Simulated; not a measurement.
**GaGe3: single points about a listed cell**

Aim: see how energy, forces, stress and gap of GaGe3 answer to further strains and shifts, swapped elements, distortions that keep the symmetry, other functionals. Nothing is relaxed unless a step says so.

Program: an electronic-structure code. Level of theory: DFT PBEsol, scalar-relativistic, plane waves, PAW. These are calculated values, not measurements.

## Step 1: The starting structure

It takes space group Fm-3m (No. 225, cubic). Conventional cell: a = 6.774 Å, b = 6.774 Å, c = 6.774 Å, α = 90.00°, β = 90.00°, γ = 90.00°. Ga (site symmetry m-3m) is surrounded by 8 Ge at 2.93 Å. Ge (site symmetry -43m) has 4 Ga at 2.93 Å and 4 Ge at 2.93 Å as nearest neighbours. Ge (site symmetry m-3m) is surrounded by 8 Ge at 2.93 Å.

As a file:

```
CELL_PARAMETERS angstrom
0.00000 3.38717 3.38717
3.38717 0.00000 3.38717
3.38717 3.38717 0.00000
ATOMIC_POSITIONS crystal
Ga 0.00000 0.00000 0.00000
Ge 0.25000 0.25000 0.25000
Ge 0.75000 0.75000 0.75000
Ge 0.50000 0.50000 0.50000
```

The structure comes from the Materials Project (structure only).

## Step 2: A change within the space group

What differs from the listed cell: strain xx, yy, zz, yz, xz, xy = +0.3, +0.3, +0.3, +0.0, +0.0, +0.0 %.

Contents of input.yaml:

```yaml
crystal:
  lattice:
    - [0.0, 3.3984801378, 3.3984801378]
    - [3.3984801378, 0.0, 3.3984801378]
    - [3.3984801378, 3.3984801378, 0.0]
  atoms:
    - { symbol: Ga, position: [0.0, 0.0, 0.0] }
    - { symbol: Ge, position: [0.25, 0.25, 0.25] }
    - { symbol: Ge, position: [0.75, 0.75, 0.75] }
    - { symbol: Ge, position: [0.5, 0.5, 0.5] }
basis:
  ecutwfc: 420
kpoints:
  mp_grid: { grid: [12, 12, 12] }
hamiltonian:
  xc: pbesol
scf:
  occupations: { method: gaussian, width: 0.1 }
output:
  forces: true
  stress: true
  eigenvalues: true
  populations: true
```

On the command line:

```console
$ dft run input.yaml --threads 1 --pin off --max-ram 1331MiB --backend cpu --events-out ev --progress --plain --runs-dir out
```

Log, shortened:

```text
Warning: RAYON_NUM_THREADS=1 ignored (pool sized by the plan → 1); use --threads N
[...]
Pseudopotentials: kind: paw
Pseudopotential: Ga, paw, valence charge 13, recommended cutoff 420 eV (normal), Ga.paw
Pseudopotential: Ge, paw, valence charge 14, recommended cutoff 420 eV (normal), Ge.paw
Functional definition: PBEsol
[...]
Crystal: 4 atoms, lattice volume = 78.503 Å³
Basis set: ecut = 420 eV, 1471 PW (Γ), exchange–correlation on 72×72×72 points (8 copies of the dense FFT grid, shifted against one another)
Bands: 33, of which v1, the nominal top of the filled ones, is band 28 counted from 1 (27 counted from 0)
Symmetry: 48 space group operations
Space group: Fm-3m (ITA 225), of the structure as read, at distance tolerance 4.3e-5 Å
k-points: 72 of 1728
[...]
SCF iter   1: F=—  HF=-16502.753844 eV  |F-HF|=—  |Δ(HF+E_count)|=         —  Δρ=1.63e-3  dr2=1.57e-3  ethr=1.77e-3  ⟨swp⟩=5.7  Hψ=8704  notcnv=0
[...]
SCF iter   7: F=-16502.751224 eV  HF=-16502.751224 eV  |F-HF|=1.10e-7  |Δ(HF+E_count)|=   7.83e-8  Δρ=1.23e-5  dr2=4.82e-8  ethr=1.82e-10  ⟨swp⟩=6.1  Hψ=9641  notcnv=0
[...]
SCF converged after 7 iterations
Free energy (F): -16502.751224 eV
[...]
E sigma→0 (E₀):  -16502.747236 eV
Entropy (-TS):   -0.007976 eV (-1.994 meV/atom)
Fermi energy:    10.028561 eV
[...]
--- Forces (eV/Å), atoms counted from 1 ---
  atom   1  Ga    -0.00000000     0.00000000     0.00000000
  atom   2  Ge    -0.00000000     0.00000000     0.00000000
  atom   3  Ge     0.00000000     0.00000000     0.00000000
  atom   4  Ge     0.00000000    -0.00000000     0.00000000
[...]
--- Stress (GPa, compression-positive) ---
       -4.007750       0.000000      -0.000000
        0.000000      -4.007750      -0.000000
        0.000000       0.000000      -4.007750
  P = ⅓ Tr σ = -4.0077 GPa (-40.077 kbar)
--- Band table (eV; the first three rows and the last of 72) ---
[...]
--- Löwdin populations: 4 sites ---
  site symbol       q [e]
     0     Ga     13.1295
     1     Ge     13.9088
     2     Ge     13.9088
     3     Ge     13.9317
  spilling = 0.002204 (of n_electrons = 55.000000)
```

Run time: 25 s. Hardware: 1 thread of an Arm CPU, shared host; peak memory 0.43 GiB.

Per atom:

| atom | Löwdin electrons |
| --- | --- |
| Ga1 | 13.13 |
| Ge2 | 13.91 |
| Ge3 | 13.91 |
| Ge4 | 13.93 |

## Step 3: Substitution of an element, cell strained: Ge → Sn, first probe

The change: Sn takes all sites of Ge, and lengths are scaled by 1.071 as a first guess of the size; strain xx, yy, zz, yz, xz, xy = -3.1, -3.1, -3.1, +0.0, +0.0, +0.0 %.

Contents of input.yaml:

```yaml
crystal:
  lattice:
    - [0.0, 3.5157016673, 3.5157016673]
    - [3.5157016673, 0.0, 3.5157016673]
    - [3.5157016673, 3.5157016673, 0.0]
  atoms:
    - { symbol: Ga, position: [0.0, 0.0, 0.0] }
    - { symbol: Sn, position: [0.25, 0.25, 0.25] }
    - { symbol: Sn, position: [0.75, 0.75, 0.75] }
    - { symbol: Sn, position: [0.5, 0.5, 0.5] }
basis:
  ecutwfc: 420
kpoints:
  mp_grid: { grid: [4, 4, 4] }
hamiltonian:
  xc: pbesol
scf:
  occupations: { method: gaussian, width: 0.1 }
output:
  forces: true
  stress: true
  eigenvalues: true
```

On the command line:

```console
$ dft run input.yaml --threads 1 --pin off --max-ram 1331MiB --backend cpu --events-out ev --progress --plain --runs-dir out
```

Log, shortened:

```text
Warning: RAYON_NUM_THREADS=1 ignored (pool sized by the plan → 1); use --threads N
[...]
[... 2 set-up lines as earlier in the session ...]
Pseudopotential: Sn, paw, valence charge 14, recommended cutoff 420 eV (normal), Sn.paw
[... 1 set-up line as earlier in the session ...]
[...]
Crystal: 4 atoms, lattice volume = 86.909 Å³
Basis set: ecut = 420 eV, 1687 PW (Γ), exchange–correlation on 72×72×72 points (8 copies of the dense FFT grid, shifted against one another)
Bands: 33, of which v1, the nominal top of the filled ones, is band 28 counted from 1 (27 counted from 0)
[... 1 set-up line as earlier in the session ...]
Space group: Fm-3m (ITA 225), of the structure as read, at distance tolerance 4.4e-5 Å
k-points: 8 of 64
[...]
SCF iter   1: F=—  HF=-21592.232455 eV  |F-HF|=—  |Δ(HF+E_count)|=         —  Δρ=4.44e-3  dr2=1.41e-2  ethr=1.77e-3  ⟨swp⟩=8.5  Hψ=2658  notcnv=0  defer=5
[...]
SCF iter   7: F=-21592.224917 eV  HF=-21592.224917 eV  |F-HF|=2.58e-8  |Δ(HF+E_count)|=   7.29e-7  Δρ=6.42e-6  dr2=2.78e-8  ethr=1.82e-10  ⟨swp⟩=8.6  Hψ=1577  notcnv=0
[...]
SCF converged after 7 iterations
Free energy (F): -21592.224917 eV
[...]
E sigma→0 (E₀):  -21592.220271 eV
Entropy (-TS):   -0.009291 eV (-2.323 meV/atom)
Fermi energy:    12.744447 eV
[...]
--- Forces (eV/Å), atoms counted from 1 ---
  atom   1  Ga    -0.00000000     0.00000000     0.00000000
  atom   2  Sn     0.00000000    -0.00000000     0.00000000
  atom   3  Sn     0.00000000    -0.00000000    -0.00000000
  atom   4  Sn     0.00000000     0.00000000     0.00000000
[...]
--- Stress (GPa, compression-positive) ---
       10.075221      -0.000000       0.000000
        0.000000      10.075221       0.000000
        0.000000       0.000000      10.075221
  P = ⅓ Tr σ = 10.0752 GPa (100.752 kbar)
--- Band table (eV; the first three rows and the last of 8) ---
[...]
```

It took 5 s on 1 thread of an Arm CPU, shared host; peak memory 0.34 GiB.

## Step 4: Substitution of an element, cell strained: Ge → Sn

input.yaml, as its differences from that of step 3:

```diff
@@ -13,3 +13,3 @@
 kpoints:
-  mp_grid: { grid: [4, 4, 4] }
+  mp_grid: { grid: [10, 10, 10] }
 hamiltonian:
```

On the command line:

```console
$ dft run input.yaml --threads 1 --pin off --max-ram 1331MiB --backend cpu --events-out ev --progress --plain --runs-dir out
```

Log, shortened:

```text
Warning: RAYON_NUM_THREADS=1 ignored (pool sized by the plan → 1); use --threads N
[...]
[... 4 set-up lines as earlier in the session ...]
[...]
Crystal: 4 atoms, lattice volume = 86.909 Å³
Basis set: ecut = 420 eV, 1687 PW (Γ), exchange–correlation on 72×72×72 points (8 copies of the dense FFT grid, shifted against one another)
Bands: 33, of which v1, the nominal top of the filled ones, is band 28 counted from 1 (27 counted from 0)
[... 2 set-up lines as earlier in the session ...]
k-points: 47 of 1000
[...]
SCF iter   1: F=—  HF=-21592.105613 eV  |F-HF|=—  |Δ(HF+E_count)|=         —  Δρ=2.62e-3  dr2=5.72e-3  ethr=1.77e-3  ⟨swp⟩=8.5  Hψ=15435  notcnv=0  defer=46
[...]
SCF iter   8: F=-21592.099153 eV  HF=-21592.099153 eV  |F-HF|=2.29e-9  |Δ(HF+E_count)|=   6.26e-8  Δρ=1.66e-6  dr2=1.80e-9  ethr=1.82e-10  ⟨swp⟩=9.3  Hψ=7962  notcnv=0
[...]
SCF converged after 8 iterations
Free energy (F): -21592.099153 eV
[...]
E sigma→0 (E₀):  -21592.094564 eV
Entropy (-TS):   -0.009179 eV (-2.295 meV/atom)
Fermi energy:    12.654489 eV
[...]
--- Forces (eV/Å), atoms counted from 1 ---
  atom   1  Ga    -0.00000000     0.00000000    -0.00000000
  atom   2  Sn    -0.00000000     0.00000000     0.00000000
  atom   3  Sn     0.00000000    -0.00000000     0.00000000
  atom   4  Sn     0.00000000    -0.00000000    -0.00000000
[...]
--- Stress (GPa, compression-positive) ---
        8.470662       0.000000       0.000000
       -0.000000       8.470662       0.000000
       -0.000000      -0.000000       8.470662
  P = ⅓ Tr σ = 8.4707 GPa (84.707 kbar)
--- Band table (eV; the first three rows and the last of 47) ---
[...]
```

Wall time 22 s (1 thread of an Arm CPU, shared host); peak memory 0.42 GiB.

## Step 5: A distortion of lower symmetry

Against the listed cell: strain xx, yy, zz, yz, xz, xy = -2.8, +3.2, +3.2, +0.0, +0.0, +0.0 %.

Contents of input.yaml:

```yaml
crystal:
  lattice:
    - [0.0, 3.4955224723, 3.4955224723]
    - [3.2922924523, 0.0, 3.4955224723]
    - [3.2922924523, 3.4955224723, 0.0]
  atoms:
    - { symbol: Ga, position: [0.0, 0.0, 0.0] }
    - { symbol: Ge, position: [0.25, 0.25, 0.25] }
    - { symbol: Ge, position: [0.75, 0.75, 0.75] }
    - { symbol: Ge, position: [0.5, 0.5, 0.5] }
basis:
  ecutwfc: 420
kpoints:
  mp_grid: { grid: [10, 10, 10] }
hamiltonian:
  xc: pbesol
scf:
  occupations: { method: gaussian, width: 0.1 }
output:
  forces: true
  stress: true
  eigenvalues: true
```

On the command line:

```console
$ dft run input.yaml --threads 1 --pin off --max-ram 1331MiB --backend cpu --events-out ev --progress --plain --runs-dir out
```

Log, shortened:

```text
Warning: RAYON_NUM_THREADS=1 ignored (pool sized by the plan → 1); use --threads N
[...]
[... 4 set-up lines as earlier in the session ...]
[...]
Crystal: 4 atoms, lattice volume = 80.455 Å³
Basis set: ecut = 420 eV, 1559 PW (Γ), exchange–correlation on 72×72×72 points (8 copies of the dense FFT grid, shifted against one another)
Bands: 33, of which v1, the nominal top of the filled ones, is band 28 counted from 1 (27 counted from 0)
Symmetry: 16 space group operations
Space group: I4/mmm (ITA 139), of the structure as read, at distance tolerance 4.3e-5 Å
k-points: 102 of 1000
[...]
SCF iter   1: F=—  HF=-16502.730315 eV  |F-HF|=—  |Δ(HF+E_count)|=         —  Δρ=1.84e-3  dr2=4.38e-3  ethr=1.77e-3  ⟨swp⟩=5.8  Hψ=12423  notcnv=0
[...]
SCF iter   7: F=-16502.726594 eV  HF=-16502.726594 eV  |F-HF|=5.56e-8  |Δ(HF+E_count)|=   3.68e-8  Δρ=6.22e-6  dr2=2.18e-8  ethr=1.82e-10  ⟨swp⟩=6.0  Hψ=13570  notcnv=0
[...]
SCF converged after 7 iterations
Free energy (F): -16502.726594 eV
[...]
E sigma→0 (E₀):  -16502.722545 eV
Entropy (-TS):   -0.008098 eV (-2.024 meV/atom)
Fermi energy:    9.707465 eV
[...]
--- Forces (eV/Å), atoms counted from 1 ---
  atom   1  Ga     0.00000000     0.00000000     0.00000000
  atom   2  Ge    -0.00000000     0.00000000    -0.00000000
  atom   3  Ge     0.00000000     0.00000000     0.00000000
  atom   4  Ge     0.00000000     0.00000000    -0.00000000
[...]
--- Stress (GPa, compression-positive) ---
       -5.963889       0.000000       0.000000
        0.000000      -5.719645       0.000000
        0.000000       0.000000      -5.719645
  P = ⅓ Tr σ = -5.8011 GPa (-58.011 kbar)
--- Band table (eV; the first three rows and the last of 102) ---
[...]
```

Wall time 29 s (1 thread of an Arm CPU, shared host); peak memory 0.48 GiB.

## Step 6: One element swapped, cell strained: Ge → Sn, first probe

Against the listed cell: Sn takes all sites of Ge, and lengths are scaled by 1.071 as a first guess of the size; strain xx, yy, zz, yz, xz, xy = +0.5, +0.5, +0.5, +0.0, +0.0, +0.0 %.

Contents of input.yaml:

```yaml
crystal:
  lattice:
    - [0.0, 3.6451309121, 3.6451309121]
    - [3.6451309121, 0.0, 3.6451309121]
    - [3.6451309121, 3.6451309121, 0.0]
  atoms:
    - { symbol: Ga, position: [0.0, 0.0, 0.0] }
    - { symbol: Sn, position: [0.25, 0.25, 0.25] }
    - { symbol: Sn, position: [0.75, 0.75, 0.75] }
    - { symbol: Sn, position: [0.5, 0.5, 0.5] }
basis:
  ecutwfc: 420
kpoints:
  mp_grid: { grid: [4, 4, 4] }
hamiltonian:
  xc: pbesol
scf:
  occupations: { method: gaussian, width: 0.1 }
output:
  forces: true
  stress: true
  eigenvalues: true
```

On the command line:

```console
$ dft run input.yaml --threads 1 --pin off --max-ram 1331MiB --backend cpu --events-out ev --progress --plain --runs-dir out
```

Log, shortened:

```text
Warning: RAYON_NUM_THREADS=1 ignored (pool sized by the plan → 1); use --threads N
[...]
[... 4 set-up lines as earlier in the session ...]
[...]
Crystal: 4 atoms, lattice volume = 96.866 Å³
Basis set: ecut = 420 eV, 1917 PW (Γ), exchange–correlation on 72×72×72 points (8 copies of the dense FFT grid, shifted against one another)
Bands: 33, of which v1, the nominal top of the filled ones, is band 28 counted from 1 (27 counted from 0)
[... 1 set-up line as earlier in the session ...]
Space group: Fm-3m (ITA 225), of the structure as read, at distance tolerance 4.6e-5 Å
k-points: 8 of 64
[...]
SCF iter   1: F=—  HF=-21592.556702 eV  |F-HF|=—  |Δ(HF+E_count)|=         —  Δρ=3.49e-3  dr2=1.32e-2  ethr=1.77e-3  ⟨swp⟩=9.2  Hψ=2568  notcnv=0  defer=5
[...]
SCF iter   7: F=-21592.548739 eV  HF=-21592.548739 eV  |F-HF|=6.09e-8  |Δ(HF+E_count)|=   5.17e-7  Δρ=8.54e-6  dr2=4.97e-8  ethr=1.82e-10  ⟨swp⟩=8.9  Hψ=1541  notcnv=0
[...]
SCF converged after 7 iterations
Free energy (F): -21592.548739 eV
[...]
E sigma→0 (E₀):  -21592.544124 eV
Entropy (-TS):   -0.009231 eV (-2.308 meV/atom)
Fermi energy:    11.129443 eV
[...]
--- Forces (eV/Å), atoms counted from 1 ---
  atom   1  Ga    -0.00000000     0.00000000    -0.00000000
  atom   2  Sn    -0.00000000     0.00000000     0.00000000
  atom   3  Sn     0.00000000     0.00000000     0.00000000
  atom   4  Sn     0.00000000     0.00000000     0.00000000
[...]
--- Stress (GPa, compression-positive) ---
        1.198342      -0.000000       0.000000
       -0.000000       1.198342      -0.000000
        0.000000       0.000000       1.198342
  P = ⅓ Tr σ = 1.1983 GPa (11.983 kbar)
--- Band table (eV; the first three rows and the last of 8) ---
[...]
```

Run time: 5 s. Hardware: 1 thread of an Arm CPU, shared host; peak memory 0.34 GiB.

## Step 7: Substitution of an element, cell strained: Ge → Sn

input.yaml, as its differences from that of step 6:

```diff
@@ -13,3 +13,3 @@
 kpoints:
-  mp_grid: { grid: [4, 4, 4] }
+  mp_grid: { grid: [10, 10, 10] }
 hamiltonian:
```

On the command line:

```console
$ dft run input.yaml --threads 1 --pin off --max-ram 1331MiB --backend cpu --events-out ev --progress --plain --runs-dir out
```

Log, shortened:

```text
Warning: RAYON_NUM_THREADS=1 ignored (pool sized by the plan → 1); use --threads N
[...]
[... 4 set-up lines as earlier in the session ...]
[...]
Crystal: 4 atoms, lattice volume = 96.866 Å³
Basis set: ecut = 420 eV, 1917 PW (Γ), exchange–correlation on 72×72×72 points (8 copies of the dense FFT grid, shifted against one another)
Bands: 33, of which v1, the nominal top of the filled ones, is band 28 counted from 1 (27 counted from 0)
[... 2 set-up lines as earlier in the session ...]
k-points: 47 of 1000
[...]
SCF iter   1: F=—  HF=-21592.357859 eV  |F-HF|=—  |Δ(HF+E_count)|=         —  Δρ=2.40e-3  dr2=6.72e-3  ethr=1.77e-3  ⟨swp⟩=9.0  Hψ=15174  notcnv=0  defer=41
[...]
SCF iter   7: F=-21592.350930 eV  HF=-21592.350930 eV  |F-HF|=2.83e-8  |Δ(HF+E_count)|=   2.37e-6  Δρ=6.69e-6  dr2=4.76e-8  ethr=1.82e-10  ⟨swp⟩=9.2  Hψ=9786  notcnv=0
[...]
SCF converged after 7 iterations
Free energy (F): -21592.350930 eV
[...]
E sigma→0 (E₀):  -21592.346089 eV
Entropy (-TS):   -0.009683 eV (-2.421 meV/atom)
Fermi energy:    10.989314 eV
[...]
--- Forces (eV/Å), atoms counted from 1 ---
  atom   1  Ga    -0.00000000    -0.00000000     0.00000000
  atom   2  Sn     0.00000000     0.00000000     0.00000000
  atom   3  Sn     0.00000000     0.00000000     0.00000000
  atom   4  Sn     0.00000000     0.00000000    -0.00000000
[...]
--- Stress (GPa, compression-positive) ---
        0.430846       0.000000       0.000000
       -0.000000       0.430846      -0.000000
        0.000000       0.000000       0.430846
  P = ⅓ Tr σ = 0.4308 GPa (4.308 kbar)
--- Band table (eV; the first three rows and the last of 47) ---
[...]
```

Wall time 23 s (1 thread of an Arm CPU, shared host); peak memory 0.44 GiB.

## Step 8: Functional and cell changed: LDA

The change: strain xx, yy, zz, yz, xz, xy = -2.6, -2.6, -2.6, +0.0, +0.0, +0.0 %.

Contents of input.yaml:

```yaml
crystal:
  lattice:
    - [0.0, 3.2986603263, 3.2986603263]
    - [3.2986603263, 0.0, 3.2986603263]
    - [3.2986603263, 3.2986603263, 0.0]
  atoms:
    - { symbol: Ga, position: [0.0, 0.0, 0.0] }
    - { symbol: Ge, position: [0.25, 0.25, 0.25] }
    - { symbol: Ge, position: [0.75, 0.75, 0.75] }
    - { symbol: Ge, position: [0.5, 0.5, 0.5] }
basis:
  ecutwfc: 420
kpoints:
  mp_grid: { grid: [12, 12, 12] }
hamiltonian:
  xc: lda
scf:
  occupations: { method: gaussian, width: 0.1 }
output:
  forces: true
  stress: true
  eigenvalues: true
  populations: true
```

On the command line:

```console
$ dft run input.yaml --threads 1 --pin off --max-ram 1331MiB --backend cpu --events-out ev --progress --plain --runs-dir out
```

Log, shortened:

```text
Warning: RAYON_NUM_THREADS=1 ignored (pool sized by the plan → 1); use --threads N
[...]
[... 3 set-up lines as earlier in the session ...]
Functional definition: SPW92
[...]
Crystal: 4 atoms, lattice volume = 71.787 Å³
Basis set: ecut = 420 eV, 1411 PW (Γ)
Bands: 33, of which v1, the nominal top of the filled ones, is band 28 counted from 1 (27 counted from 0)
[... 1 set-up line as earlier in the session ...]
Space group: Fm-3m (ITA 225), of the structure as read, at distance tolerance 4.2e-5 Å
k-points: 72 of 1728
[...]
SCF iter   1: F=—  HF=-16353.138762 eV  |F-HF|=—  |Δ(HF+E_count)|=         —  Δρ=5.94e-3  dr2=1.15e-2  ethr=1.77e-3  ⟨swp⟩=6.2  Hψ=19399  notcnv=0  defer=29
[...]
SCF iter   7: F=-16353.132073 eV  HF=-16353.132073 eV  |F-HF|=4.19e-8  |Δ(HF+E_count)|=   3.62e-8  Δρ=1.02e-5  dr2=6.21e-8  ethr=1.82e-10  ⟨swp⟩=8.0  Hψ=11592  notcnv=0
[...]
SCF converged after 7 iterations
Free energy (F): -16353.132073 eV
[...]
E sigma→0 (E₀):  -16353.126592 eV
Entropy (-TS):   -0.010961 eV (-2.740 meV/atom)
Fermi energy:    11.137303 eV
[...]
--- Forces (eV/Å), atoms counted from 1 ---
  atom   1  Ga    -0.00000000     0.00000000     0.00000000
  atom   2  Ge    -0.00000000    -0.00000000     0.00000000
  atom   3  Ge     0.00000000     0.00000000     0.00000000
  atom   4  Ge     0.00000000     0.00000000     0.00000000
[...]
--- Stress (GPa, compression-positive) ---
       -0.146761       0.000000       0.000000
        0.000000      -0.146761      -0.000000
       -0.000000       0.000000      -0.146761
  P = ⅓ Tr σ = -0.1468 GPa (-1.468 kbar)
--- Band table (eV; the first three rows and the last of 72) ---
[...]
--- Löwdin populations: 4 sites ---
  site symbol       q [e]
     0     Ga     13.1418
     1     Ge     13.9055
     2     Ge     13.9055
     3     Ge     13.9267
  spilling = 0.002193 (of n_electrons = 55.000000)
```

Run time: 27 s. Hardware: 1 thread of an Arm CPU, shared host; peak memory 0.41 GiB.

By site:

| atom | Löwdin electrons |
| --- | --- |
| Ga1 | 13.14 |
| Ge2 | 13.91 |
| Ge3 | 13.91 |
| Ge4 | 13.93 |

## Step 9: Summary of results

| step | case | energy (meV/atom) | pressure (GPa) | largest force (eV/Å) | gap on the mesh (eV) |
| --- | --- | --- | --- | --- | --- |
| 2 | a change within the space group | +0.0 | -4.0 | 0.00 | 0.00 |
| 4 | substitution of an element, cell strained: Ge → Sn | n/a | 8.5 | 0.00 | 0.00 |
| 5 | a distortion of lower symmetry | +6.2* | -5.8 | 0.00 | 0.00 |
| 7 | substitution of an element, cell strained: Ge → Sn | n/a | 0.4 | 0.00 | 0.00 |
| 8 | functional and cell changed: LDA | n/a | -0.1 | 0.00 | 0.00 |

Energies are counted from step 2, with the smearing taken to zero; a star marks another k mesh, which can shift energies by itself, so starred rows don't rank against the others. Other atoms or functionals have another zero of energy (n/a). A gap of 0.00 means none on the mesh at this level.

**Reading.** The distorted cells of the listed formula and level show no gap on the mesh.
